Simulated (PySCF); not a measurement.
# RbCl (SMILES [Cl][Rb]) at PBE/STO-3G

What is the vertical ionisation energy of RbCl at PBE/STO-3G? 

The results are computed with PySCF 2.14.0.

9 further runs of the same task are left out: 2 that didn't finish, 7 set aside as unsound or not needed.

## Step 1: Starting point

RbCl has 2 atoms, charge 0, and is taken as a singlet. As SMILES, `[Cl][Rb]`. The shape is that of a PBE0-D4/def2-TZVP optimisation.

Bond lengths: Cl1–Rb2 2.844 Å.

## Step 2: The energy at PBE/STO-3G

Contents of job.py:

```python
# RbCl
from pyscf import gto, dft

system = gto.M(
    atom='''
Cl     0.000000     0.000000    -0.064480
Rb     0.000000     0.000000     2.779300
''',
    max_memory=1860,
    spin=0,
    basis='sto-3g',
    verbose=3,
)

calc0 = dft.RKS(system, xc='pbe')
calc0.conv_tol = 1e-10
calc0.grids.level = 5
calc0.kernel()
if not calc0.converged:
    calc0 = calc0.newton().run(calc0.mo_coeff, calc0.mo_occ)

e_final = calc0.e_tot
print(f'total energy: {e_final:.8f} hartree')
```

Started as:

```sh
$ OMP_NUM_THREADS=1 python job.py
```

What it wrote:

```text
converged SCF energy = -3363.67917608867
total energy: -3363.67917609 hartree
```

Wall time 2.1 s (1 thread of Arm Neoverse V1, shared host); peak memory 0.22 GiB.

## Step 3: The doublet cation at the same level

Contents of job.py:

```python
from pyscf import gto, dft

system = gto.M(
    atom='''
Cl       0.000000       0.000000      -0.064480
Rb       0.000000       0.000000       2.779300
''',
    charge=1,
    verbose=3,
    spin=1,
    max_memory=1860,
    basis='sto-3g',
)

mf = dft.UKS(system)
mf.xc = 'pbe'
mf.conv_tol = 1e-10
mf.grids.level = 5
mf.kernel()
if not mf.converged:
    mf = mf.newton().run(mf.mo_coeff, mf.mo_occ)

e_tot = mf.e_tot
print(f'total energy: {e_tot:.8f} hartree')
```

Started as:

```sh
$ OMP_NUM_THREADS=1 python job.py
```

What it wrote:

```text
WARN: HOMO -0.477931232192472 >= LUMO -0.477931232192469

converged SCF energy = -3363.47121193393  <S^2> = 0.75011488  2S+1 = 2.0001149
total energy: -3363.47121193 hartree
```

Run time: 2.8 s. Hardware: 1 thread of Arm Neoverse V1, shared host; peak memory 0.22 GiB.

## Step 4: What came out

Level: PBE/STO-3G.

| quantity | value |
| --- | --- |
| singlet RbCl: total energy | -3363.67918 Eh |
| singlet RbCl: dipole moment | 10.09 D |
| singlet RbCl: HOMO energy | -0.22 eV |
| singlet RbCl: LUMO energy | 2.49 eV |
| singlet RbCl: HOMO–LUMO gap | 2.71 eV |
| doublet cation: total energy | -3363.47121 Eh |
| doublet cation: HOMO energy (highest over α and β) | -11.41 eV |
| doublet cation: LUMO energy (lowest over α and β) | -11.33 eV |
| doublet cation: ⟨S²⟩ | 0.750 |
| vertical ionisation energy (to the doublet cation) | 5.659 eV |

What this shows: The vertical ionisation energy comes to 5.66 eV (130 kcal/mol). −ε(HOMO) before ionisation, 0.22 eV, is 5.43 eV below this ionisation energy. In a minimal basis such a difference can be off by several eV, whatever the method. Relativity is left out (singlet RbCl) although the molecule holds a heavy atom. Relativity is left out (doublet cation) although the molecule holds a heavy atom.
